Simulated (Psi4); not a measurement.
# GeH3F (fluorogermane) at HF/STO-3G

Aim: the vertical singlet–triplet gap of GeH3F (fluorogermane) at HF/STO-3G, from 2 runs. 

Program for the calculation: Psi4 1.11.

1 further run of the same task is left out (set aside as unsound or not needed).

### 1 Starting point

The species is GeH3F (5 atoms), meant as a singlet with charge 0. As SMILES, `[F][GeH3]`. Geometry: relaxed at PBE0-D4/def2-TZVP.

Bond lengths: F1–Ge2 1.742 Å, Ge2–H3 1.533 Å, Ge2–H4 1.533 Å, Ge2–H5 1.533 Å. Angles: F1–Ge2–H3 106.2°, F1–Ge2–H4 106.2°, F1–Ge2–H5 106.3°, H3–Ge2–H4 112.5°, H3–Ge2–H5 112.5°, H4–Ge2–H5 112.5°.

### 2 Energy and forces at HF/STO-3G

input.json

```json
{
 "schema_name": "qcschema_input",
 "schema_version": 1,
 "molecule": {
  "schema_name": "qcschema_molecule",
  "schema_version": 2,
  "symbols": ["F", "Ge", "H", "H", "H"],
  "geometry": [-1.97759839, 0.8962971, 2.1962397, 0.12887932, -0.07861261, -0.13757206, 2.51522547, -0.96753978, 1.24457363, -1.18637006, -2.22609737, -1.57074035, 0.61434996, 2.23667984, -1.8105466],
  "molecular_charge": 0,
  "molecular_multiplicity": 1,
  "fix_symmetry": "c1",
  "fix_com": true,
  "fix_orientation": true
 },
 "driver": "gradient",
 "model": {
  "method": "hf",
  "basis": "STO-3G"
 },
 "keywords": {
  "reference": "rhf",
  "puream": true,
  "e_convergence": 1e-09,
  "d_convergence": 1e-08,
  "scf_type": "pk"
 }
}
```

Started as:

```
psi4 --qcschema input.json -n 1 --memory 1600MB
```

stdout:

```text
[...]
  Running in c1 symmetry.
[...]
  Nuclear repulsion =  126.699030089755894
[...]
  Multiplicity = 1
[...]
  Nalpha       = 22
  Nbeta        = 22
[...]
    Number of basis functions: 26
[...]
   @RHF iter   1: -2151.29422479716050   -3.27311e+00   2.22139e-02 ADIIS/DIIS
[...]
   @RHF iter   9: -2151.53693248909804   -3.18323e-12   3.00273e-09 DIIS
[...]
    Orbital Energies [Eh]
    ---------------------
    Doubly Occupied:
       1A   -400.580503     2A    -50.423483     3A    -45.487737
       4A    -45.487131     5A    -45.487130     6A    -25.810768
       7A     -6.507791     8A     -4.549895     9A     -4.548436
      10A     -4.548436    11A     -1.401249    12A     -0.690210
      13A     -0.690209    14A     -0.689877    15A     -0.686632
      16A     -0.686632    17A     -0.658350    18A     -0.474687
      19A     -0.474668    20A     -0.414186    21A     -0.377401
      22A     -0.377383
[...]
  @RHF Final Energy: -2151.53693248909804
   => Energetics <=
    Nuclear Repulsion Energy =            126.6990300897558939
    One-Electron Energy =               -3274.3663397065956815
    Two-Electron Energy =                 996.1303771277414398
    Total Energy =                      -2151.5369324890980351
[...]
 Multipole Moments:
 ------------------------------------------------------------------------------------
     Multipole            Electronic (a.u.)      Nuclear  (a.u.)        Total (a.u.)
 ------------------------------------------------------------------------------------
 L = 1.  Multiply by 2.5417464519 to convert [e a0] to [Debye]
 Dipole X            :         12.0823106          -11.7310419            0.3512687
 Dipole Y            :         -4.7564867            4.5941131           -0.1623736
 Dipole Z            :        -13.6164900           13.2271381           -0.3893519
 Magnitude           :                                                    0.5489534
[...]
  -Total Gradient:
     Atom            X                  Y                   Z
    ------   -----------------  -----------------  -----------------
       1       -0.014374275402     0.006641271519     0.015932048022
       2        0.001277954385    -0.000550100275    -0.001434504463
       3        0.029610208963    -0.010798878026     0.021625299732
       4       -0.020435633871    -0.027824625484    -0.016436271600
       5        0.003921745919     0.032532332258    -0.019686571699
[...]
```

The result, in JSON:

```text
{
 "driver": "gradient",
 "model": {
  "method": "hf",
  "basis": "STO-3G"
 },
 "success": true,
 "return_result": [-0.014374275401570935, 0.00664127151925295, 0.015932048022449102, 0.0012779543845618732, -0.000550100274956878, -0.0014345044634457224, 0.0296102089633781, -0.010798878026384462, 0.02162529973190616, -0.020435633871022263, -0.027824625484134474, -0.016436271599822513, 0.003921745918554806, 0.032532332258394414, -0.01968657169917304],
 "properties": {
  "calcinfo_nbasis": 26,
  "calcinfo_nmo": 26,
  "calcinfo_nalpha": 22,
  "calcinfo_nbeta": 22,
  "calcinfo_natom": 5,
  "nuclear_repulsion_energy": 126.6990300897559,
  "return_energy": -2151.536932489098,
  "return_gradient": [-0.014374275401570935, 0.00664127151925295, 0.015932048022449102, 0.0012779543845618732, -0.000550100274956878, -0.0014345044634457224, 0.0296102089633781, -0.010798878026384462, 0.02162529973190616, -0.020435633871022263, -0.027824625484134474, -0.016436271599822513, 0.003921745918554806, 0.032532332258394414, -0.01968657169917304],
  "scf_one_electron_energy": -3274.3663397065957,
  "scf_two_electron_energy": 996.1303771277414,
  "scf_dipole_moment": [0.35126866970297144, -0.16237361298969866, -0.3893519236719225],
  "scf_total_energy": -2151.536932489098,
  "scf_total_gradient": [-0.014374275401570935, 0.00664127151925295, 0.015932048022449102, 0.0012779543845618732, -0.000550100274956878, -0.0014345044634457224, 0.0296102089633781, -0.010798878026384462, 0.02162529973190616, -0.020435633871022263, -0.027824625484134474, -0.016436271599822513, 0.003921745918554806, 0.032532332258394414, -0.01968657169917304],
  "scf_iterations": 9
 }
}
```

Wall time 1.4 s (1 thread of Intel Xeon 6975P-C (Granite Rapids), shared host); peak memory 0.19 GiB.

### 3 The triplet

calc.py

```python
import psi4

psi4.set_memory('1600 MB')
psi4.set_num_threads(1)
psi4.set_output_file('fgeh3.out', False)

molecule = psi4.geometry("""
0 3
F     -1.97759839     0.89629710     2.19623970
Ge     0.12887932    -0.07861261    -0.13757206
H      2.51522547    -0.96753978     1.24457363
H     -1.18637006    -2.22609737    -1.57074035
H      0.61434996     2.23667984    -1.81054660
units bohr
symmetry c1
no_reorient
no_com
""")

psi4.set_options({
    'basis': 'STO-3G',
    'reference': 'uhf',
    'puream': True,
    'e_convergence': 1e-09,
    'd_convergence': 1e-08,
    'scf_type': 'pk',
    'maxiter': 100,
})

E, wfn = psi4.gradient("hf", return_wfn=True)
psi4.oeprop(wfn, "DIPOLE", "MAYER_INDICES", "MULLIKEN_CHARGES", title="HF")
print('gradient / Eh bohr^-1')
print(E.np.round(6))
print(f'energy = {wfn.energy():.10f} Eh')
```

Started as:

```
python calc.py
```

fgeh3.out (excerpt; [...] marks lines left out):

```text
[...]
  Running in c1 symmetry.
[...]
  Nuclear repulsion =  126.699030089755894
[...]
  Multiplicity = 3
[...]
  Nalpha       = 23
  Nbeta        = 21
[...]
    Number of basis functions: 26
[...]
   @UHF iter   1: -2150.92863862232480   -2.90752e+00   2.24916e-02 DIIS/ADIIS
[...]
   @UHF iter  16: -2151.24901279762707   -3.18323e-12   3.88938e-09 DIIS
[...]
   @S^2 Observed:                2.005223631E+00
[...]
  @UHF Final Energy: -2151.24901279762707
   => Energetics <=
    Nuclear Repulsion Energy =            126.6990300897558939
    One-Electron Energy =               -3275.1666519995715134
    Two-Electron Energy =                 997.2186091121884601
    Total Energy =                      -2151.2490127976270742
  UHF NO Occupations:
  HONO-2 :   21  A 1.9986138
  HONO-1 :   22  A 1.0000000
[...]
  -Total Gradient:
     Atom            X                  Y                   Z
    ------   -----------------  -----------------  -----------------
       1        0.178608741952    -0.081721716781    -0.198524815036
       2       -0.175989949497     0.080585425986     0.195593793442
       3        0.028630458814    -0.009689279659     0.031060930883
       4       -0.029270952670    -0.029253330223    -0.012781840616
       5       -0.001978298606     0.040078900670    -0.015348068681
[...]
 Multipole Moments:
 ------------------------------------------------------------------------------------
     Multipole            Electronic (a.u.)      Nuclear  (a.u.)        Total (a.u.)
 ------------------------------------------------------------------------------------
 L = 1.  Multiply by 2.5417464519 to convert [e a0] to [Debye]
 Dipole X            :         11.2391372          -11.7310419           -0.4919047
 Dipole Y            :         -4.3929552            4.5941131            0.2011579
 Dipole Z            :        -12.6640819           13.2271381            0.5630562
 Magnitude           :                                                    0.7742525
[...]
  Mulliken Charges: (a.u.)
   Center  Symbol    Alpha    Beta     Spin     Total
       1     F     4.98601  3.85180  1.13421  0.16219
       2    GE    16.36888 15.39275  0.97612  0.23837
       3     H     0.55227  0.57706 -0.02479 -0.12933
[...]
```

On the terminal:

```text
gradient / Eh bohr^-1
[[ 0.178609 -0.081722 -0.198525]
 [-0.17599   0.080585  0.195594]
 [ 0.02863  -0.009689  0.031061]
 [-0.029271 -0.029253 -0.012782]
 [-0.001978  0.040079 -0.015348]]
energy = -2151.2490127976 Eh
```

It took 1.3 s on 1 thread of Intel Xeon 6975P-C (Granite Rapids), shared host; peak memory 0.19 GiB.

### 4 Summary of results

Level: HF/STO-3G.

| quantity | value |
| --- | --- |
| singlet: total energy | -2151.53693 Eh |
| singlet: dipole moment | 1.40 D |
| singlet: HOMO energy | -10.27 eV |
| singlet: LUMO energy | 11.95 eV |
| singlet: HOMO–LUMO gap | 22.22 eV |
| singlet: largest force on an atom | 1.966 eV/Å |
| triplet: total energy | -2151.24901 Eh |
| triplet: dipole moment | 1.97 D |
| triplet: HOMO energy (highest over α and β) | -0.21 eV |
| triplet: LUMO energy (lowest over α and β) | 5.70 eV |
| triplet: ⟨S²⟩ | 2.005 |
| triplet: largest force on an atom | 14.361 eV/Å |
| vertical energy of the triplet above the singlet | 7.835 eV |

In words: At this shape the triplet lies 7.83 eV (756 kJ/mol) above the singlet. The largest force (singlet) is 1.97 eV/Å: the shape isn't a stationary point for this species at this level. In a minimal basis such a difference can be off by several eV, whatever the method.
